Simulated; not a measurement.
**BaPb: from a guess to a relaxed structure**

Where does this trial cell of BaPb go when cell and atoms are let free?

Method: DFT PBE, scalar-relativistic, plane waves, PAW.

## (1) The starting structure

Symmetry: Fm-3m, No. 225, cubic system. The conventional cell has a = 6.474 Å, b = 6.474 Å, c = 6.474 Å, α = 90.00°, β = 90.00°, γ = 90.00°. Ba (site symmetry m-3m) has 6 Pb at 3.24 Å as nearest neighbours. Pb (site symmetry m-3m) is surrounded by 6 Ba at 3.24 Å.

As a file:

```
Ba Pb
1.0
     0.00000    3.23678    3.23678
     3.23678    0.00000    3.23678
     3.23678    3.23678    0.00000
Ba Pb
1 1
Direct
  0.00000 0.00000 0.00000
  0.50000 0.50000 0.50000
```

A structure generator made this guess: species swapped into a database cell of TbP (Fm-3m, No. 225), with Ba on the Tb sites and Pb on the P sites. The dimensions are guesses.

## (2) The guess as it stands, on a coarse mesh

Input file input.yaml:

```yaml
crystal:
  lattice:
    - [0.0, 3.23677623, 3.23677623]
    - [3.23677623, 0.0, 3.23677623]
    - [3.23677623, 3.23677623, 0.0]
  atoms:
    - { symbol: Ba, position: [0.0, 0.0, 0.0] }
    - { symbol: Pb, position: [0.5, 0.5, 0.5] }
basis:
  ecutwfc: 420
kpoints:
  mp_grid: { grid: [6, 6, 6] }
hamiltonian:
  xc: pbe
scf:
  occupations: { method: gaussian, width: 0.1 }
  lower_state_search: "off"
output:
  forces: true
  stress: true
  eigenvalues: true
```

Command:

```console
> dft run input.yaml --threads 1 --pin off --max-ram 2048MiB --backend cpu --events-out ev --progress --plain --runs-dir out
```

Log, shortened:

```text
[...]
SCF converged after 6 iterations
Free energy (F): -17855.406829 eV
[...]
E sigma→0 (E₀):  -17855.390605 eV
Entropy (-TS):   -0.032449 eV (-16.224 meV/atom)
Fermi energy:    10.045149 eV
[...]
--- Forces (eV/Å), atoms counted from 1 ---
  atom   1  Ba    -0.00000000     0.00000000    -0.00000000
  atom   2  Pb     0.00000000    -0.00000000    -0.00000000
[...]
--- Stress (GPa, compression-positive) ---
       13.476143       0.000000       0.000000
       -0.000000      13.476143      -0.000000
        0.000000      -0.000000      13.476143
  P = ⅓ Tr σ = 13.4761 GPa (134.761 kbar)
--- Band table (eV; the first three rows and the last of 16) ---
  k-point 0: bands = ["-17.0199", "-6.4715", "-6.4715", "-6.3998", "-6.3998", "-6.3998", "-2.2443", "-2.2443", "-2.2443", "1.3458", "12.1046", "12.1046", "12.1046", "12.5252", "12.5252", "12.5252"]
[...]
```

Wall time 1.6 s (1 thread of Arm Neoverse V2, shared host); peak memory 0.32 GiB.

The probe gives pressure 13.5 GPa, largest force 0.00 eV/Å, gap on this mesh none (metal). A cheap, loose relaxation comes first.

## (3) A loose first relaxation

Changes to input.yaml since step 2:

```diff
@@ -21 +21,6 @@
   eigenvalues: true
+relax:
+  adjacent_minimum: "off"
+  f_tol: 0.04
+  max_steps: 70
+  cell: { stress_tol: 0.4 }
```

Command:

```console
> dft run input.yaml --threads 1 --pin off --max-ram 2048MiB --backend cpu --events-out ev --progress --plain --runs-dir out
```

Log:

```text
Warning: RAYON_NUM_THREADS=1 ignored (pool sized by the plan → 1); use --threads N
Engine: dft, aarch64-unknown-linux-gnu
Pseudopotentials: kind: paw
Pseudopotential: Ba, paw, valence charge 10, recommended cutoff 420 eV (normal), Ba.paw
Pseudopotential: Pb, paw, valence charge 14, recommended cutoff 420 eV (normal), Pb.paw
Functional definition: PBE
  parameter kappa = 0.804
  parameter beta = 0.06672455060314922
  exchange = pbe_x(kappa = kappa, mu = beta*pi^2/3)
  correlation = pbe_c(beta = beta)
Crystal: 2 atoms, lattice volume = 67.822 Å³
Basis set: ecut = 420 eV, 1363 PW (Γ), exchange–correlation on 64×64×64 points (8 copies of the dense FFT grid, shifted against one another)
Bands: 16, of which v1, the nominal top of the filled ones, is band 12 counted from 1 (11 counted from 0)
Symmetry: 48 space group operations
Space group: Fm-3m (ITA 225), of the structure as read, at distance tolerance 4.1e-5 Å
k-points: 16 of 216
Non-local potential: Ba, projectors of the file, l = 0: 3, l = 1: 2, l = 2: 2, l = 3: 2
Non-local potential: Pb, projectors of the file, l = 0: 2, l = 1: 2, l = 2: 2, l = 3: 2
PAW form: soft (Blöchl's): semilocal exchange-correlation on the pseudo side does not see the compensation charge
PAW one-centre angular grid: Ba, 194 points (default); XC on 64 Gauss nodes
PAW one-centre angular grid: Pb, 590 points (default); XC on 64 Gauss nodes
Initial density: superposition of atomic densities (neutral atoms: chi_scale 0, normalization atom), corrected by the library's trained network
Initial wavefunctions: pseudopotential atomic-orbital guess
Functional: x = pbe(κ = 0.804, μ = 0.2195149727645171), c = pbe(β = 0.06672455060314922)
SCF iter   1: F=—  HF=-17855.408201 eV  |F-HF|=—  |Δ(HF+E_count)|=         —  Δρ=1.07e-3  dr2=7.66e-4  ethr=1.77e-3  ⟨swp⟩=7.5  Hψ=1649  notcnv=0
preconditioner: auto → Kerker (q_TF=auto, 2.295 Å⁻¹)  [metal: Δε(μ)=0.014 eV  Ē_g=14.924 eV  σ=0.100 eV  W_gap=0.08  n_scr=14 (ndim 8)  ℏωp=21.1 eV  f_vac=0.000  D(μ)=6.48/eV (n_scr^D=64)]
SCF iter   2: F=—  HF=-17855.406721 eV  |F-HF|=—  |Δ(HF+E_count)|=   1.48e-3  Δρ=7.30e-4  dr2=2.99e-4  ethr=3.19e-6  ⟨swp⟩=2.1  Hψ=550  notcnv=0
SCF iter   3: F=—  HF=-17855.406805 eV  |F-HF|=—  |Δ(HF+E_count)|=   8.33e-5  Δρ=3.44e-4  dr2=9.71e-5  ethr=1.24e-6  ⟨swp⟩=2.0  Hψ=331  notcnv=0
SCF iter   4: F=—  HF=-17855.406838 eV  |F-HF|=—  |Δ(HF+E_count)|=   3.34e-5  Δρ=1.95e-4  dr2=2.71e-5  ethr=4.04e-7  ⟨swp⟩=3.0  Hψ=444  notcnv=0
SCF iter   5: F=—  HF=-17855.406830 eV  |F-HF|=—  |Δ(HF+E_count)|=   7.92e-6  Δρ=6.45e-5  dr2=2.88e-6  ethr=1.13e-7  ⟨swp⟩=2.0  Hψ=417  notcnv=0
SCF iter   6: F=-17855.406829 eV  HF=-17855.406829 eV  |F-HF|=3.52e-9  |Δ(HF+E_count)|=   9.25e-7  Δρ=3.42e-6  dr2=7.73e-9  ethr=4.17e-10  ⟨swp⟩=5.7  Hψ=1536  notcnv=0
SCF 1 converged in 6 iterations: F = -17855.406829 eV  dr2 = 7.73e-9
relax step   1: F+E_penalty+E_count = -17855.40682908 eV  Δ(F+E_penalty+E_count) = +0.000e0 eV  max|allowed force component| = 1.229e-28 eV/Å  Δτ_max = 0.0000 Å  P = +13.476 GPa  Ω = 67.822 Å³  (6 SCF iters, dr2 threshold 1.00e-7 eV, accepted)
Crystal: 2 atoms, lattice volume = 78.232 Å³
Basis set: ecut = 420 eV, 1471 PW (Γ), exchange–correlation on 64×64×64 points (8 copies of the dense FFT grid, shifted against one another)
Initial density: handed on by an earlier stage of this run
Initial wavefunctions: those handed on with the density
iter 1 solved again at ethr=2.14e-4 eV; its pass at ethr=3.10e-3 eV (dr2=5.15e-2 eV) is discarded
SCF iter   1: F=—  HF=-17856.022241 eV  |F-HF|=—  |Δ(HF+E_count)|=         —  Δρ=5.39e-3  dr2=5.31e-2  ethr=2.14e-4  ⟨swp⟩=1.6  Hψ=2166  notcnv=0
preconditioner: auto → Kerker (q_TF=auto, 2.241 Å⁻¹)  [metal: Δε(μ)=0.017 eV  Ē_g=14.796 eV  σ=0.100 eV  W_gap=0.10  n_scr=14 (ndim 8)  ℏωp=19.7 eV  f_vac=0.000  D(μ)=7.10/eV (n_scr^D=88)]
SCF iter   2: F=—  HF=-17856.009335 eV  |F-HF|=—  |Δ(HF+E_count)|=   1.29e-2  Δρ=3.34e-3  dr2=1.99e-2  ethr=2.14e-4  ⟨swp⟩=2.0  Hψ=395  notcnv=0
SCF iter   3: F=—  HF=-17856.002741 eV  |F-HF|=—  |Δ(HF+E_count)|=   6.59e-3  Δρ=7.29e-4  dr2=7.16e-4  ethr=8.27e-5  ⟨swp⟩=2.8  Hψ=423  notcnv=0
SCF iter   4: F=—  HF=-17856.002709 eV  |F-HF|=—  |Δ(HF+E_count)|=   3.24e-5  Δρ=2.34e-4  dr2=9.51e-5  ethr=2.98e-6  ⟨swp⟩=2.4  Hψ=456  notcnv=0
SCF iter   5: F=—  HF=-17856.002712 eV  |F-HF|=—  |Δ(HF+E_count)|=   3.10e-6  Δρ=5.52e-5  dr2=3.26e-6  ethr=3.96e-7  ⟨swp⟩=2.3  Hψ=383  notcnv=0
SCF iter   6: F=-17856.002713 eV  HF=-17856.002713 eV  |F-HF|=8.32e-8  |Δ(HF+E_count)|=   3.72e-7  Δρ=1.28e-5  dr2=1.25e-7  ethr=8.33e-10  ⟨swp⟩=7.1  Hψ=1833  notcnv=0
SCF 2 converged in 6 iterations: F = -17856.002713 eV  dr2 = 1.25e-7
relax step   2: F+E_penalty+E_count = -17856.00271259 eV  Δ(F+E_penalty+E_count) = -5.959e-1 eV  max|allowed force component| = 6.539e-29 eV/Å  Δτ_max = 0.0000 Å  P = +5.720 GPa  Ω = 78.232 Å³  energy of the carried Pulay correction = -5.950e-4 eV  (6 SCF iters, dr2 threshold 2.00e-7 eV, accepted)
Crystal: 2 atoms, lattice volume = 88.180 Å³
Basis set: ecut = 420 eV, 1759 PW (Γ), exchange–correlation on 64×64×64 points (8 copies of the dense FFT grid, shifted against one another)
iter 1 solved again at ethr=1.70e-4 eV; its pass at ethr=3.10e-3 eV (dr2=4.08e-2 eV) is discarded
SCF iter   1: F=—  HF=-17856.236489 eV  |F-HF|=—  |Δ(HF+E_count)|=         —  Δρ=4.21e-3  dr2=4.21e-2  ethr=1.70e-4  ⟨swp⟩=1.9  Hψ=2289  notcnv=0
preconditioner: auto → Kerker (q_TF=auto, 2.196 Å⁻¹)  [metal: Δε(μ)=0.043 eV  Ē_g=14.657 eV  σ=0.100 eV  W_gap=0.23  n_scr=14 (ndim 8)  ℏωp=18.5 eV  f_vac=0.000  D(μ)=7.88/eV (n_scr^D=112)]
SCF iter   2: F=—  HF=-17856.226419 eV  |F-HF|=—  |Δ(HF+E_count)|=   1.01e-2  Δρ=2.71e-3  dr2=1.74e-2  ethr=1.70e-4  ⟨swp⟩=1.8  Hψ=328  notcnv=0
SCF iter   3: F=—  HF=-17856.221047 eV  |F-HF|=—  |Δ(HF+E_count)|=   5.37e-3  Δρ=7.28e-4  dr2=6.50e-4  ethr=7.24e-5  ⟨swp⟩=2.8  Hψ=488  notcnv=0
SCF iter   4: F=—  HF=-17856.220988 eV  |F-HF|=—  |Δ(HF+E_count)|=   5.90e-5  Δρ=3.30e-4  dr2=1.57e-4  ethr=2.71e-6  ⟨swp⟩=2.4  Hψ=464  notcnv=0
SCF iter   5: F=—  HF=-17856.220961 eV  |F-HF|=—  |Δ(HF+E_count)|=   2.74e-5  Δρ=1.28e-4  dr2=3.07e-5  ethr=6.52e-7  ⟨swp⟩=2.2  Hψ=463  notcnv=0
SCF iter   6: F=—  HF=-17856.220957 eV  |F-HF|=—  |Δ(HF+E_count)|=   3.67e-6  Δρ=2.93e-5  dr2=1.92e-6  ethr=1.28e-7  ⟨swp⟩=2.6  Hψ=495  notcnv=0
SCF iter   7: F=-17856.220957 eV  HF=-17856.220957 eV  |F-HF|=1.61e-8  |Δ(HF+E_count)|=   4.74e-8  Δρ=8.55e-6  dr2=1.02e-7  ethr=8.33e-10  ⟨swp⟩=7.6  Hψ=1842  notcnv=0
SCF 3 converged in 7 iterations: F = -17856.220957 eV  dr2 = 1.02e-7
relax step   3: F+E_penalty+E_count = -17856.22095683 eV  Δ(F+E_penalty+E_count) = -2.182e-1 eV  max|allowed force component| = 5.042e-29 eV/Å  Δτ_max = 0.0000 Å  P = +1.695 GPa  Ω = 88.180 Å³  energy of the carried Pulay correction = -1.090e-3 eV  (7 SCF iters, dr2 threshold 2.00e-7 eV, accepted)
Crystal: 2 atoms, lattice volume = 93.161 Å³
Basis set: ecut = 420 eV, 1837 PW (Γ), exchange–correlation on 64×64×64 points (8 copies of the dense FFT grid, shifted against one another)
iter 1 solved again at ethr=3.55e-5 eV; its pass at ethr=3.10e-3 eV (dr2=8.51e-3 eV) is discarded
SCF iter   1: F=—  HF=-17856.255004 eV  |F-HF|=—  |Δ(HF+E_count)|=         —  Δρ=1.83e-3  dr2=9.01e-3  ethr=3.55e-5  ⟨swp⟩=2.2  Hψ=2138  notcnv=0
preconditioner: auto → Kerker (q_TF=auto, 2.176 Å⁻¹)  [metal: Δε(μ)=0.035 eV  Ē_g=14.505 eV  σ=0.100 eV  W_gap=0.19  n_scr=14 (ndim 8)  ℏωp=18.0 eV  f_vac=0.000  D(μ)=7.90/eV (n_scr^D=112)]
SCF iter   2: F=—  HF=-17856.252842 eV  |F-HF|=—  |Δ(HF+E_count)|=   2.16e-3  Δρ=1.22e-3  dr2=4.04e-3  ethr=3.55e-5  ⟨swp⟩=1.6  Hψ=291  notcnv=0
SCF iter   3: F=—  HF=-17856.251636 eV  |F-HF|=—  |Δ(HF+E_count)|=   1.21e-3  Δρ=3.51e-4  dr2=1.79e-4  ethr=1.68e-5  ⟨swp⟩=2.4  Hψ=457  notcnv=0
SCF iter   4: F=—  HF=-17856.251611 eV  |F-HF|=—  |Δ(HF+E_count)|=   2.42e-5  Δρ=1.95e-4  dr2=7.24e-5  ethr=7.45e-7  ⟨swp⟩=2.8  Hψ=492  notcnv=0
SCF iter   5: F=—  HF=-17856.251592 eV  |F-HF|=—  |Δ(HF+E_count)|=   1.98e-5  Δρ=5.38e-5  dr2=6.08e-6  ethr=3.01e-7  ⟨swp⟩=2.1  Hψ=446  notcnv=0
SCF iter   6: F=—  HF=-17856.251591 eV  |F-HF|=—  |Δ(HF+E_count)|=   2.69e-7  Δρ=1.68e-5  dr2=6.22e-7  ethr=2.53e-8  ⟨swp⟩=2.0  Hψ=410  notcnv=0
SCF iter   7: F=-17856.251591 eV  HF=-17856.251591 eV  |F-HF|=2.15e-8  |Δ(HF+E_count)|=   6.98e-8  Δρ=4.82e-6  dr2=5.36e-8  ethr=8.33e-10  ⟨swp⟩=8.6  Hψ=1698  notcnv=0
SCF 4 converged in 7 iterations: F = -17856.251591 eV  dr2 = 5.36e-8
relax step   4: F+E_penalty+E_count = -17856.25159129 eV  Δ(F+E_penalty+E_count) = -3.063e-2 eV  max|allowed force component| = 9.461e-29 eV/Å  Δτ_max = 0.0000 Å  P = +0.344 GPa  Ω = 93.161 Å³  energy of the carried Pulay correction = -1.315e-3 eV  (7 SCF iters, dr2 threshold 2.00e-7 eV, accepted)
Basis set: ecut = 420 eV, 1837 PW (Γ), exchange–correlation on 72×72×72 points (8 copies of the dense FFT grid, shifted against one another)
Initial wavefunctions: pseudopotential atomic-orbital guess (no wavefunctions were taken with the density)
iter 1 solved again at ethr=6.63e-7 eV; its pass at ethr=3.10e-3 eV (dr2=1.59e-4 eV) is discarded
SCF iter   1: F=—  HF=-17856.255880 eV  |F-HF|=—  |Δ(HF+E_count)|=         —  Δρ=2.15e-4  dr2=9.26e-6  ethr=6.63e-7  ⟨swp⟩=3.1  Hψ=2294  notcnv=0
preconditioner: auto → Kerker (q_TF=auto, 2.176 Å⁻¹)  [metal: Δε(μ)=0.029 eV  Ē_g=14.437 eV  σ=0.100 eV  W_gap=0.16  n_scr=14 (ndim 8)  ℏωp=18.0 eV  f_vac=0.000  D(μ)=7.83/eV (n_scr^D=88)]
SCF iter   2: F=—  HF=-17856.255917 eV  |F-HF|=—  |Δ(HF+E_count)|=   3.75e-5  Δρ=1.12e-4  dr2=2.19e-6  ethr=3.86e-8  ⟨swp⟩=2.9  Hψ=444  notcnv=0
SCF iter   3: F=—  HF=-17856.255932 eV  |F-HF|=—  |Δ(HF+E_count)|=   1.49e-5  Δρ=1.04e-5  dr2=1.95e-8  ethr=9.11e-9  ⟨swp⟩=2.0  Hψ=432  notcnv=0
SCF iter   4: F=-17856.255932 eV  HF=-17856.255932 eV  |F-HF|=6.44e-10  |Δ(HF+E_count)|=   1.31e-7  Δρ=1.04e-6  dr2=8.30e-10  ethr=5.33e-12  ⟨swp⟩=6.9  Hψ=1389  notcnv=0
SCF 5 converged in 4 iterations: F = -17856.255932 eV  dr2 = 8.30e-10
relax step   5: F+E_penalty+E_count = -17856.25593247 eV  Δ(F+E_penalty+E_count) = -4.341e-3 eV  max|allowed force component| = 1.031e-28 eV/Å  Δτ_max = 0.0000 Å  P = +0.449 GPa  Ω = 93.161 Å³  stress off target by 4.49e-1 GPa  SCF on the basis re-selected at this cell (its energy is not comparable with the rows above)  (4 SCF iters)
basis re-selected at this cell: Δ(F+E_penalty+E_count) = -4.341e-3 eV, ΔP = +0.106 GPa vs the last step (what re-selecting the basis moved, of the pressure what is left beyond the Pulay correction that the steps carried, after the strain that the cell walked since its last selection, with what the two solves' SCF thresholds leave and, on support functions, any second-order correction that the steps lacked; it is no measure of the basis error at this ecutwfc). The dense FFT grid was sized anew with the basis: this SCF ran on 36×36×36 points, the steps before it on 32×32×32, so part of this shift can come from that change (see relax.cell in the input reference). This SCF's stress stands 4.49e-1 GPa from its target on what of the cell is left free (relax.cell.stress_tol is 4.00e-1 GPa) and its largest allowed force component is 1.03e-28 eV/Å (relax.f_tol is 4.00e-2 eV/Å): not within both, so this SCF does not close the relaxation
Crystal: 2 atoms, lattice volume = 94.937 Å³
iter 1 solved again at ethr=3.01e-6 eV; its pass at ethr=3.10e-3 eV (dr2=7.23e-4 eV) is discarded
SCF iter   1: F=—  HF=-17856.259108 eV  |F-HF|=—  |Δ(HF+E_count)|=         —  Δρ=6.19e-4  dr2=1.10e-3  ethr=3.01e-6  ⟨swp⟩=3.0  Hψ=1868  notcnv=0
eigensolver tolerance schedule calibrated: the retry pair's looser diagonalisation under-reported the residual by θ = 0.34 (0.11/decade); ethr = c·dr2/N_el runs at the constant in force after the calibration composes with the one it found (an armed cap, an earlier calibration), c = 7.8e-2
preconditioner: auto → Kerker (q_TF=auto, 2.169 Å⁻¹)  [metal: Δε(μ)=0.005 eV  Ē_g=14.420 eV  σ=0.100 eV  W_gap=0.03  n_scr=14 (ndim 8)  ℏωp=17.9 eV  f_vac=0.000  D(μ)=7.85/eV (n_scr^D=88)]
SCF iter   2: F=—  HF=-17856.258848 eV  |F-HF|=—  |Δ(HF+E_count)|=   2.59e-4  Δρ=3.95e-4  dr2=4.39e-4  ethr=3.01e-6  ⟨swp⟩=2.1  Hψ=291  notcnv=0
SCF iter   3: F=—  HF=-17856.258696 eV  |F-HF|=—  |Δ(HF+E_count)|=   1.52e-4  Δρ=8.65e-5  dr2=1.67e-5  ethr=1.43e-6  ⟨swp⟩=3.0  Hψ=467  notcnv=0
SCF iter   4: F=—  HF=-17856.258693 eV  |F-HF|=—  |Δ(HF+E_count)|=   2.79e-6  Δρ=3.20e-5  dr2=2.39e-6  ethr=5.43e-8  ⟨swp⟩=2.1  Hψ=350  notcnv=0
SCF iter   5: F=-17856.258693 eV  HF=-17856.258693 eV  |F-HF|=6.30e-9  |Δ(HF+E_count)|=   4.97e-9  Δρ=6.21e-6  dr2=9.50e-8  ethr=6.51e-10  ⟨swp⟩=5.8  Hψ=1511  notcnv=0
SCF 6 converged in 5 iterations: F = -17856.258693 eV  dr2 = 9.50e-8
relax step   6: F+E_penalty+E_count = -17856.25869331 eV  Δ(F+E_penalty+E_count) = -2.761e-3 eV  max|allowed force component| = 9.710e-29 eV/Å  Δτ_max = 0.0000 Å  P = +0.070 GPa  Ω = 94.937 Å³  energy of the carried Pulay correction = -8.406e-5 eV  (5 SCF iters, dr2 threshold 2.00e-7 eV, accepted)
iter 1 solved again at ethr=4.51e-7 eV; its pass at ethr=3.10e-3 eV (dr2=1.08e-4 eV) is discarded
SCF iter   1: F=—  HF=-17856.258778 eV  |F-HF|=—  |Δ(HF+E_count)|=         —  Δρ=2.29e-5  dr2=1.49e-7  ethr=4.51e-7  ⟨swp⟩=3.4  Hψ=2370  notcnv=0
eigensolver tolerance schedule: the retry pair's looser diagonalisation over-reported the residual by 725.63 of it (diagonalisation noise at 0.12 of the residual, at the tolerance the schedule requests for it); recorded, not acted on — ethr = c·dr2/N_el stays at c = 1.0e-1
preconditioner: auto → Kerker (q_TF=auto, 2.169 Å⁻¹)  [metal: Δε(μ)=0.003 eV  Ē_g=14.396 eV  σ=0.100 eV  W_gap=0.01  n_scr=14 (ndim 8)  ℏωp=17.9 eV  f_vac=0.000  D(μ)=7.82/eV (n_scr^D=88)]
SCF iter   2: F=—  HF=-17856.258777 eV  |F-HF|=—  |Δ(HF+E_count)|=   7.63e-7  Δρ=1.18e-5  dr2=6.03e-8  ethr=6.21e-10  ⟨swp⟩=2.1  Hψ=442  notcnv=0
SCF iter   3: F=—  HF=-17856.258778 eV  |F-HF|=—  |Δ(HF+E_count)|=   1.08e-6  Δρ=2.59e-6  dr2=1.27e-8  ethr=2.51e-10  ⟨swp⟩=2.1  Hψ=282  notcnv=0
SCF iter   4: F=-17856.258778 eV  HF=-17856.258778 eV  |F-HF|=5.68e-9  |Δ(HF+E_count)|=   5.11e-9  Δρ=1.00e-6  dr2=6.96e-10  ethr=5.33e-12  ⟨swp⟩=4.6  Hψ=1211  notcnv=0
SCF 7 converged in 4 iterations: F = -17856.258778 eV  dr2 = 6.96e-10
relax step   7: F+E_penalty+E_count = -17856.25877792 eV  Δ(F+E_penalty+E_count) = -8.461e-5 eV  max|allowed force component| = 7.159e-29 eV/Å  Δτ_max = 0.0000 Å  P = +0.070 GPa  Ω = 94.937 Å³  stress off target by 7.02e-2 GPa  SCF on the basis re-selected at this cell (its energy is not comparable with the rows above)  (4 SCF iters)
basis re-selected at this cell: Δ(F+E_penalty+E_count) = -8.461e-5 eV, ΔP = -0.000 GPa vs the last step (what re-selecting the basis moved, of the pressure what is left beyond the Pulay correction that the steps carried, after the strain that the cell walked since its last selection, with what the two solves' SCF thresholds leave and, on support functions, any second-order correction that the steps lacked; it is no measure of the basis error at this ecutwfc). This SCF's stress stands 7.02e-2 GPa from its target on what of the cell is left free (relax.cell.stress_tol is 4.00e-1 GPa) and its largest allowed force component is 7.16e-29 eV/Å (relax.f_tol is 4.00e-2 eV/Å): within both
SCF converged after 4 iterations
Free energy (F): -17856.258778 eV
Harris-Foulkes:  -17856.258778 eV  (|F-HF|=5.68e-9)
Internal energy: -17856.219658 eV  (E = F + TS)
E sigma→0 (E₀):  -17856.239218 eV
Entropy (-TS):   -0.039120 eV (-19.560 meV/atom)
Fermi energy:    6.386156 eV
--- Per-component energies (eV) ---
  E_band       = -161.518770
  E_kinetic    = 457.483961
  E_local      = -1708.441585  (includes V_loc(G=0)·N_el)
  E_nonlocal   = 406.253484
  E_hartree    = 661.489969
  E_xc         = -387.050482
  E_vxc        = -265.895000  (∫ρ·V_xc dr)
  E_paw        = -15633.292555  (= ΣΔE_a)
  E_vpaw       = -373.899976  (= ΣTr[D̂ρ^β])
  E_aug_tail   = 0.000047  (compensation charges beyond the density's cutoff)
  E_ewald      = -1652.662497
  E_smearing   = -0.039120  (= −TS)
  E_closure    = -0.000000  (closes the sum)
  Σ components = -17856.258778   (vs F -17856.258778, Δ=0.00e0)
--- Forces (eV/Å), atoms counted from 1 ---
  atom   1  Ba    -0.00000000     0.00000000    -0.00000000
  atom   2  Pb     0.00000000    -0.00000000     0.00000000
  max |Σ_I F_I| component: 1.43e-28 eV/Å
--- Stress (GPa, compression-positive) ---
        0.070179       0.000000       0.000000
        0.000000       0.070179       0.000000
        0.000000       0.000000       0.070179
  P = ⅓ Tr σ = 0.0702 GPa (0.702 kbar)
--- Band table (eV; the first three rows and the last of 16) ---
  k-point 0: bands = ["-21.4243", "-9.9682", "-9.9682", "-9.9320", "-9.9320", "-9.9320", "-6.5931", "-6.5931", "-6.5931", "-1.7454", "7.8456", "7.8456", "7.8456", "8.7289", "8.7289", "8.7289"]
  k-point 1: bands = ["-21.4223", "-9.9723", "-9.9723", "-9.9320", "-9.9309", "-9.9309", "-6.6513", "-6.5868", "-6.5868", "-1.5755", "6.3852", "7.1491", "7.1491", "8.7565", "9.0511", "9.0511"]
  k-point 2: bands = ["-21.4183", "-9.9807", "-9.9807", "-9.9322", "-9.9285", "-9.9285", "-6.7604", "-6.5742", "-6.5742", "-1.2162", "5.0634", "6.4330", "6.4330", "9.0970", "9.7530", "9.7530"]
  k-point 15: bands = ["-21.4145", "-9.9739", "-9.9630", "-9.9324", "-9.9267", "-9.9235", "-6.7130", "-6.6704", "-6.6481", "-1.2743", "5.8867", "6.1674", "6.2967", "8.7317", "10.3406", "10.4547"]
--- Relaxed structure (5 steps of the walk, 5 accepted, 2 SCFs on fresh bases) ---
  F+E_penalty+E_count = -17856.25877792 eV   max|allowed force component| = 7.159e-29 eV/Å   (the final SCF, on the basis selected at the relaxed cell)
  cell:  # Å, volume = 94.9374 Å³
    - [-8.216287403044138e-34, 3.620783105059022, 3.620783105059022]
    - [3.620783105059022, -2.9300804716056514e-34, 3.620783105059022]
    - [3.620783105059022, 3.620783105059022, -1.9553731728927515e-33]
  atoms:
    - { symbol: Ba, position: [-8.057492849728818e-36, 1.1156528561065155e-35, 9.916914276530168e-36] }
    - { symbol: Pb, position: [0.5, 0.5, 0.5] }
```

Run time: 9.9 s. Hardware: 1 thread of Arm Neoverse V2, shared host; peak memory 0.36 GiB.

Step by step:

```
step  energy from step 1 (eV/cell)  largest force component (eV/Å)  pressure (GPa)  volume (Å³)
   1                        0.0000                          0.0000           13.48        67.82
   2                       -0.5959                          0.0000            5.72        78.23
   3                       -0.8141                          0.0000            1.70        88.18
   4                       -0.8448                          0.0000            0.34        93.16
   5                       -0.8491                          0.0000            0.45        93.16
   6                       -0.8519                          0.0000            0.07        94.94
   7                       -0.8519                          0.0000            0.07        94.94
```

Step 1 is the start. Steps 5, 7 each repeat the geometry before them on a plane-wave basis chosen anew, so the energy can jump there without any move.

Lengths and angles in the start's conventional setting:

|  | before | after | change |
| --- | --- | --- | --- |
| a (Å) | 6.474 | 7.242 | +11.9 % |
| b (Å) | 6.474 | 7.242 | +11.9 % |
| c (Å) | 6.474 | 7.242 | +11.9 % |
| volume (Å³/atom) | 33.91 | 47.47 | +40.0 % |
| shortest distance (Å) | 3.237 | 3.621 | +11.9 % |
| space group (0.01 Å) | Fm-3m | Fm-3m | same |

Forces and stress were held to the start's 48 operations: a distortion of lower symmetry was not tested.

(Continued in part 2 of 2.)
